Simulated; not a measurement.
# CH5ClGe: molecular dynamics, part 2 of 2

The plan is to follow the molecule's vibrations and see whether its bonds hold. The start is relaxed first. Runs: 100 steps of 0.5 fs under a Nosé-Hoover thermostat at 500 K; 100 steps of 0.5 fs under a Nosé-Hoover thermostat at 500 K; 100 steps of 0.5 fs under a Nosé-Hoover thermostat at 500 K. SMILES of the start: [CH3][GeH2][Cl].

RKS PBE-D4/def2-SVP. Earlier steps stand in the parts before.

## 9. The trajectory

One step in 8; energies are changes from step 0:

```
time (fs)  T (K)  potential energy change (meV/atom)  conserved energy change (meV/atom)
      0.0    500                                 0.0                                0.00
      4.0    319                                17.7                                0.14
      8.0    109                                38.4                                0.40
     12.0    231                                26.4                                0.16
     16.0    336                                16.1                                0.05
     20.0    200                                29.8                                0.35
     24.0    290                                21.4                                0.35
     28.0    265                                23.9                                0.21
     32.0    256                                25.0                                0.20
     36.0    216                                29.5                                0.39
     40.0    242                                27.3                                0.31
     44.0    312                                20.7                                0.12
     48.0    285                                23.8                                0.16
     50.0    271                                25.5                                0.21
```

time (fs), T (K) and a bar:
```
      0.0        500 ##############################
      2.0        286 #############
      4.5        347 ##################
      6.5        219 ########
      8.5        117 
     11.0        288 #############
     13.0        142 ##
     15.0        279 #############
     17.5        233 #########
     19.5        162 ####
     21.5        367 ####################
     24.0        290 ##############
     26.0        321 ################
     28.5        212 #######
     30.5        134 #
     32.5        294 ##############
     35.0        206 #######
     37.0        312 ###############
     39.0        325 ################
     41.5        192 ######
     43.5        296 ##############
     45.5        242 ##########
     48.0        285 #############
     50.0        271 ############
```

## 10. Positions and forces

Extended XYZ, with forces in eV/Å:

```xyz
8
time_fs=6.0 T=276 dE=0.1753
Ge    0.012    0.025    0.040   -0.407    0.221   -0.642
H    -0.196   -0.119    1.547   -0.070   -0.152    0.392
H     1.546   -0.002   -0.296   -0.328    0.178    0.011
C    -0.980    1.613   -0.678    0.085    0.262    1.314
H    -2.123    1.621   -0.512    1.469   -0.314   -0.531
H    -0.564    2.483   -0.083   -0.267   -0.387   -0.377
H    -0.601    1.720   -1.706   -0.544    0.139   -0.318
Cl   -0.823   -1.733   -0.988    0.062    0.053    0.152
8
time_fs=12.5 T=180 dE=0.2520
Ge    0.019    0.024    0.045   -1.545    0.259    0.107
H    -0.170   -0.101    1.625    0.036   -0.070   -0.633
H     1.500   -0.005   -0.314    0.413    0.182   -0.124
C    -1.004    1.623   -0.680    3.462   -1.049   -0.904
H    -2.047    1.617   -0.675   -2.339   -0.403    0.186
H    -0.617    2.432   -0.085    0.204    1.055    0.599
H    -0.617    1.782   -1.728   -0.346   -0.099    0.500
Cl   -0.829   -1.735   -0.992    0.115    0.125    0.268
8
time_fs=19.0 T=146 dE=0.2803
Ge    0.020    0.025    0.048   -0.228    0.467   -1.538
H    -0.141   -0.118    1.544   -0.141   -0.157    0.644
H     1.542    0.060   -0.362   -0.379    0.024    0.138
C    -0.972    1.616   -0.683   -1.622    0.467    1.015
H    -2.156    1.474   -0.785    2.166    0.113    0.747
H    -0.711    2.543   -0.028   -0.536   -1.182   -0.867
H    -0.705    1.836   -1.720    0.583    0.034   -0.439
Cl   -0.835   -1.736   -0.994    0.158    0.234    0.299
8
time_fs=25.0 T=266 dE=0.1906
Ge    0.018    0.027    0.046   -0.220    0.421   -0.272
H    -0.151   -0.180    1.593   -0.022    0.012   -0.345
H     1.500    0.130   -0.371    0.181   -0.169    0.067
C    -0.954    1.609   -0.678    1.972   -0.942   -1.064
H    -1.956    1.316   -0.683   -2.447   -0.627   -0.200
H    -0.894    2.492   -0.092    0.397    1.305    1.107
H    -0.645    1.862   -1.727   -0.020   -0.310    0.461
Cl   -0.838   -1.734   -0.992    0.160    0.310    0.246
8
time_fs=31.0 T=166 dE=0.2708
Ge    0.016    0.032    0.041    0.299    0.034    0.153
H    -0.174   -0.241    1.571   -0.006    0.099   -0.255
H     1.504    0.145   -0.355    0.198   -0.235    0.054
C    -0.925    1.587   -0.676   -2.262    0.044    1.468
H    -2.013    1.127   -0.634    1.478    1.079   -0.687
H    -0.991    2.542   -0.021    0.430   -1.275   -0.737
H    -0.557    1.819   -1.690   -0.279   -0.026   -0.121
Cl   -0.840   -1.729   -0.988    0.141    0.279    0.124
8
time_fs=37.5 T=352 dE=0.1287
Ge    0.015    0.037    0.036    0.951   -0.596   -0.288
H    -0.208   -0.282    1.504   -0.056    0.034    0.569
H     1.554    0.079   -0.311   -0.375   -0.066    0.113
C    -0.931    1.555   -0.650   -0.285   -0.848   -0.516
H    -1.930    1.145   -0.812   -0.719    0.117    0.077
H    -0.952    2.420   -0.012    0.034    0.835    0.556
H    -0.553    1.761   -1.650    0.363    0.404   -0.470
Cl   -0.841   -1.720   -0.982    0.088    0.121   -0.041
8
time_fs=44.0 T=312 dE=0.1654
Ge    0.018    0.038    0.031   -0.296   -1.477    1.252
H    -0.252   -0.290    1.571    0.140    0.314   -0.567
H     1.516   -0.014   -0.235    0.441    0.162   -0.145
C    -0.952    1.515   -0.642    0.160    1.498   -1.703
H    -1.987    1.242   -0.937    0.018    0.010    0.526
H    -0.896    2.396    0.046   -0.239   -0.263   -0.271
H    -0.485    1.814   -1.648   -0.265   -0.141    1.043
Cl   -0.840   -1.710   -0.977    0.042   -0.103   -0.134
8
time_fs=50.0 T=271 dE=0.2042
Ge    0.021    0.033    0.031    0.144   -0.950    0.054
H    -0.257   -0.205    1.510   -0.048   -0.008    0.523
H     1.569   -0.046   -0.203   -0.307    0.274   -0.106
C    -0.972    1.509   -0.667   -1.282    1.002    0.933
H    -2.079    1.348   -0.909    1.255   -0.168    0.233
H    -0.905    2.348    0.074   -0.155   -0.249   -0.080
H    -0.429    1.879   -1.511    0.377    0.415   -1.405
Cl   -0.839   -1.702   -0.973    0.017   -0.316   -0.150
```

On run 2: Against a set 500 K the second half averages 258 K with a spread of 61 K; 25 meV/atom has gone into potential energy, and a thermostat that acts over some 100 fs has not made it up in 50 fs. The conserved energy strays from its start by at most 0.47 meV/atom, 1.8 % of the mean kinetic energy, which is good for a step of 0.5 fs. The bonding pattern survives the run.

## 11. Run 3

100 steps of 0.5 fs under a Nosé-Hoover thermostat at 500 K, starting from the last frame of an earlier run, with new velocities.

Input file input.yaml:

```yaml
crystal:
  periodic: [false, false, false]
  atoms:
    - { symbol: Ge, position_ang: [0.020997, 0.032629, 0.031095] }
    - { symbol: H, position_ang: [-0.256622, -0.204944, 1.509807] }
    - { symbol: H, position_ang: [1.569462, -0.04609, -0.203475] }
    - { symbol: C, position_ang: [-0.971537, 1.509115, -0.666888] }
    - { symbol: H, position_ang: [-2.079102, 1.348042, -0.908629] }
    - { symbol: H, position_ang: [-0.905407, 2.347701, 0.07375] }
    - { symbol: H, position_ang: [-0.429502, 1.87893, -1.510726] }
    - { symbol: Cl, position_ang: [-0.839159, -1.702276, -0.972911] }
basis:
  gaussian: { orbitals: def2-SVP }
hamiltonian:
  xc: pbe
  dispersion: d4
md:
  timestep: 0.5
  n_steps: 100
  ensemble: nvt_nose_hoover
  temperature: 500.0
  initial_velocities: maxwell_boltzmann
  seed: 329325
  nose_hoover: { tau: 300.0, chain_length: 3 }
```

Started as:

```
$ dft run input.yaml --threads 1 --pin off --max-ram 2048MiB --backend cpu --events-out ev --progress --plain --runs-dir out
```

Output, shortened:

```text
Warning: RAYON_NUM_THREADS=1 ignored (pool sized by the plan → 1); use --threads N
[...]
Functional definition: PBE
[...]
994 factors; their error is unknown
[...]
mean field -70133.09269600 eV, -2577.3436186602 hartree, gradient 4.1e-5 eV, S^2 0.000000; 0 other end points of the search recorded, 0 dependent functions left out
[...]
reference -70133.09272861 eV, -2577.3436198587 hartree; 30, 30 occupied and 59, 59 virtual orbitals, 994 factors
md step     0: t =     0.00 fs  T =   500.0 K  F+E_penalty+E_count = -70133.23920990 eV  E_kin = 0.387780 eV  conserved = -70132.85142990 eV  (24 SCF iters)
[...]
md step    12: t =     6.00 fs  T =   362.4 K  F+E_penalty+E_count = -70133.13200764 eV  E_kin = 0.281080 eV  conserved = -70132.85094450 eV  (27 SCF iters, 3 dispersion substeps)
[...]
md step    24: t =    12.00 fs  T =   518.1 K  F+E_penalty+E_count = -70133.25339140 eV  E_kin = 0.401855 eV  conserved = -70132.85166080 eV  (27 SCF iters, 3 dispersion substeps)
[...]
md step    36: t =    18.00 fs  T =   342.5 K  F+E_penalty+E_count = -70133.11626674 eV  E_kin = 0.265651 eV  conserved = -70132.85084603 eV  (27 SCF iters, 3 dispersion substeps)
[...]
md step    48: t =    24.00 fs  T =   493.0 K  F+E_penalty+E_count = -70133.23355606 eV  E_kin = 0.382324 eV  conserved = -70132.85162374 eV  (27 SCF iters, 3 dispersion substeps)
md step    49: t =    24.50 fs  T =   469.9 K  F+E_penalty+E_count = -70133.21492078 eV  E_kin = 0.364409 eV  conserved = -70132.85092715 eV  (27 SCF iters, 3 dispersion substeps)
```

## 12. The log goes on: dynamics from the last frame of an earlier run

Output, continued, shortened:

```text
md step    50: t =    25.00 fs  T =   438.7 K  F+E_penalty+E_count = -70133.19000751 eV  E_kin = 0.340272 eV  conserved = -70132.85017342 eV  (27 SCF iters, 3 dispersion substeps)
[...]
md step    62: t =    31.00 fs  T =   299.1 K  F+E_penalty+E_count = -70133.08073971 eV  E_kin = 0.231942 eV  conserved = -70132.84947157 eV  (27 SCF iters, 3 dispersion substeps)
[...]
md step    74: t =    37.00 fs  T =   291.2 K  F+E_penalty+E_count = -70133.07396721 eV  E_kin = 0.225844 eV  conserved = -70132.84915923 eV  (27 SCF iters, 3 dispersion substeps)
[...]
md step    86: t =    43.00 fs  T =   323.3 K  F+E_penalty+E_count = -70133.09951335 eV  E_kin = 0.250757 eV  conserved = -70132.85011965 eV  (27 SCF iters, 3 dispersion substeps)
[...]
Total energy: -70133.33153426 eV, -2577.3523958046 hartree
Atom 0 at    -0.012662     0.027324     0.018447 Å, force     0.686138    -0.039367     0.547943 eV/Å
Atom 1 at    -0.304246    -0.248133     1.539759 Å, force     0.249729     0.106407    -0.271490 eV/Å
Atom 2 at     1.549820     0.141719    -0.354460 Å, force    -0.774001    -0.144564     0.284565 eV/Å
Atom 3 at    -0.906398     1.629296    -0.614601 Å, force    -0.298384     0.074133    -0.043362 eV/Å
Atom 4 at    -2.010999     1.648674    -0.407511 Å, force     0.525945    -0.190319    -0.500011 eV/Å
Atom 5 at    -0.483013     2.504320    -0.102059 Å, force     0.255367     0.214809     0.272871 eV/Å
Atom 6 at    -0.597644     1.718494    -1.676719 Å, force    -0.577678     0.095128    -0.069501 eV/Å
Atom 7 at    -0.799522    -1.744679    -0.965801 Å, force    -0.067117    -0.116227    -0.221014 eV/Å
Dipole moment:     0.053446     0.465938     0.109106 e Å
```

Wall time 3.7 min (1 thread of Arm Neoverse V2, shared host); peak memory 0.12 GiB.

## 13. What the atoms did

One step in 4; energies are changes from step 0:

```
time (fs)  T (K)  potential energy change (meV/atom)  conserved energy change (meV/atom)
      0.0    500                                 0.0                                0.00
      2.0    408                                 8.9                                0.01
      4.0    198                                29.6                                0.32
      6.0    362                                13.4                                0.06
      8.0    457                                 4.3                                0.13
     10.0    539                                -3.7                                0.10
     12.0    518                                -1.8                               -0.03
     14.0    299                                19.8                                0.30
     16.0    403                                 9.4                               -0.01
     18.0    343                                15.4                                0.07
     20.0    167                                32.7                                0.31
     22.0    344                                15.3                                0.12
     24.0    493                                 0.7                               -0.02
     26.0    404                                 9.6                                0.18
     28.0    377                                12.1                                0.03
     30.0    257                                23.9                                0.25
     32.0    422                                 7.7                                0.12
     34.0    578                                -7.5                               -0.10
     36.0    337                                16.2                                0.28
     38.0    345                                15.3                                0.09
     40.0    376                                12.2                                0.08
     42.0    302                                19.6                                0.21
     44.0    371                                12.7                                0.08
     46.0    402                                 9.9                                0.15
     48.0    541                                -3.7                                0.10
     50.0    621                               -11.5                               -0.06
```

time (fs), T (K) and a bar:
```
      0.0        500 ######################
      2.0        408 ###############
      4.5        225 ###
      6.5        395 ##############
      8.5        475 ####################
     11.0        563 ##########################
     13.0        399 ###############
     15.0        320 #########
     17.5        392 ##############
     19.5        186 
     21.5        272 ######
     24.0        493 #####################
     26.0        404 ###############
     28.5        342 ###########
     30.5        265 #####
     32.5        491 #####################
     35.0        478 ####################
     37.0        291 #######
     39.0        391 ##############
     41.5        310 #########
     43.5        347 ###########
     45.5        402 ###############
     48.0        541 #########################
     50.0        621 ##############################
```

## 14. Snapshots as a file

Extended XYZ, with forces in eV/Å:

```xyz
8
time_fs=6.0 T=362 dE=0.1072
Ge    0.020    0.041    0.034    0.410   -1.452    1.413
H    -0.311   -0.204    1.649    0.420    0.232   -1.320
H     1.593   -0.069   -0.296   -0.831    0.287    0.239
C    -0.958    1.525   -0.660    0.276    1.546   -0.621
H    -2.046    1.293   -0.762    0.501   -0.095   -0.545
H    -0.932    2.407    0.004    0.131   -0.020    0.536
H    -0.392    1.933   -1.560   -1.018   -0.650    0.200
Cl   -0.843   -1.726   -0.983    0.110    0.152    0.098
8
time_fs=12.5 T=464 dE=0.0281
Ge    0.020    0.043    0.042   -0.974   -0.375   -1.793
H    -0.248   -0.139    1.461   -0.255   -0.276    1.823
H     1.443    0.002   -0.343    1.392   -0.009   -0.207
C    -0.934    1.584   -0.655    0.535    0.008   -0.347
H    -1.936    1.207   -0.785   -1.131   -0.110    0.080
H    -0.922    2.428    0.062    0.037    0.078   -0.209
H    -0.605    1.847   -1.685    0.215    0.200    0.358
Cl   -0.845   -1.749   -0.993    0.180    0.483    0.296
8
time_fs=19.0 T=229 dE=0.2124
Ge    0.017    0.042    0.045    0.880   -0.238   -0.121
H    -0.216   -0.135    1.647    0.171    0.060   -1.068
H     1.591    0.075   -0.401   -0.993   -0.167    0.488
C    -0.915    1.638   -0.661   -2.491   -2.036    0.543
H    -1.995    1.149   -0.767    1.427    1.202    0.611
H    -0.902    2.480    0.069   -0.058   -0.098   -0.491
H    -0.731    1.838   -1.713    0.772    0.524   -0.432
Cl   -0.845   -1.768   -1.000    0.294    0.752    0.471
8
time_fs=25.0 T=439 dE=0.0492
Ge    0.017    0.040    0.045   -0.424    0.047   -0.132
H    -0.158   -0.132    1.615   -0.067   -0.024   -0.604
H     1.503    0.090   -0.322    0.336   -0.141   -0.050
C    -0.936    1.645   -0.664    2.150    0.295   -0.771
H    -1.934    1.339   -0.609   -2.440   -0.567   -0.362
H    -0.886    2.542   -0.034    0.422    0.159    0.410
H    -0.634    1.957   -1.723   -0.314   -0.611    0.987
Cl   -0.842   -1.777   -1.001    0.337    0.842    0.521
8
time_fs=31.0 T=299 dE=0.1585
Ge    0.015    0.038    0.043   -0.675    0.190   -1.925
H    -0.134   -0.149    1.492   -0.389   -0.256    1.509
H     1.513    0.060   -0.256    0.365    0.016   -0.263
C    -0.946    1.644   -0.667   -1.929    0.190    2.277
H    -2.127    1.518   -0.561    2.181    0.024   -0.676
H    -0.751    2.583   -0.059    0.128   -0.785    0.115
H    -0.578    1.947   -1.627   -0.025   -0.139   -1.490
Cl   -0.836   -1.778   -0.998    0.343    0.759    0.452
8
time_fs=37.5 T=312 dE=0.1484
Ge    0.010    0.037    0.033   -0.218   -0.620    0.821
H    -0.214   -0.225    1.673    0.181    0.276   -1.433
H     1.610    0.036   -0.266   -1.044    0.147    0.097
C    -0.968    1.652   -0.636    2.967   -0.550   -1.409
H    -2.021    1.663   -0.699   -1.900   -0.307    0.437
H    -0.548    2.448   -0.013   -0.118    0.597    0.151
H    -0.614    1.808   -1.716   -0.145   -0.060    1.060
Cl   -0.826   -1.771   -0.989    0.278    0.516    0.277
8
time_fs=44.0 T=371 dE=0.1019
Ge    0.002    0.033    0.027   -2.039   -0.192   -0.836
H    -0.253   -0.223    1.464   -0.138   -0.167    1.294
H     1.444    0.067   -0.272    1.379    0.160   -0.373
C    -0.944    1.649   -0.622   -0.080   -0.441    0.255
H    -2.081    1.691   -0.664    1.020   -0.187    0.683
H    -0.434    2.423    0.018   -0.631    0.114   -0.664
H    -0.646    1.675   -1.676    0.373    0.554   -0.359
Cl   -0.813   -1.758   -0.977    0.116    0.159    0.001
8
time_fs=50.0 T=621 dE=-0.0923
Ge   -0.013    0.027    0.018    0.686   -0.039    0.548
H    -0.304   -0.248    1.540    0.250    0.106   -0.272
H     1.550    0.142   -0.354   -0.774   -0.145    0.285
C    -0.906    1.629   -0.615   -0.298    0.074   -0.043
H    -2.011    1.649   -0.407    0.526   -0.190   -0.500
H    -0.483    2.504   -0.102    0.255    0.215    0.273
H    -0.598    1.718   -1.677   -0.578    0.095   -0.070
Cl   -0.799   -1.745   -0.966   -0.067   -0.116   -0.221
```

Reading of run 3. Against a set 500 K the second half averages 406 K with a spread of 101 K. The conserved energy strays from its start by at most 0.36 meV/atom, 0.9 % of the mean kinetic energy, so a step of 0.5 fs is short enough over this time. The bonds all hold.

## 15. What came out

What follows sums up all 2 parts.

| quantity | value |
| --- | --- |
| relaxation of the start | 8 moves, 0.058 eV lower |
| run 1: length | 100 steps of 0.5 fs |
| run 1: temperature, first and last step | 500 and 148 K |
| run 1: temperature, second half | mean 252 K, from 140 to 436 K |
| run 1: potential energy, second half | +26 meV/atom from this run's first step |
| run 1: largest change of the conserved energy | 0.18 meV/atom |
| run 1: bonds formed or broken | 0 |
| run 2: length | 100 steps of 0.5 fs |
| run 2: temperature, first and last step | 500 and 271 K |
| run 2: temperature, second half | mean 258 K, from 122 to 368 K |
| run 2: potential energy, second half | +25 meV/atom from this run's first step |
| run 2: largest change of the conserved energy | 0.47 meV/atom |
| run 2: bonds formed or broken | 0 |
| run 3: length | 100 steps of 0.5 fs |
| run 3: temperature, first and last step | 500 and 621 K |
| run 3: temperature, second half | mean 406 K, from 257 to 648 K |
| run 3: potential energy, second half | +9 meV/atom from this run's first step |
| run 3: largest change of the conserved energy | 0.36 meV/atom |
| run 3: bonds formed or broken | 0 |

What this shows: Mean temperatures of the second halves: 252 K, 258 K, 406 K. No bond formed or broke in any run. A run of 50 fs with 8 atoms shows the motion but fixes no equilibrium value. The nuclei move classically, without zero-point motion, which matters most for hydrogen.
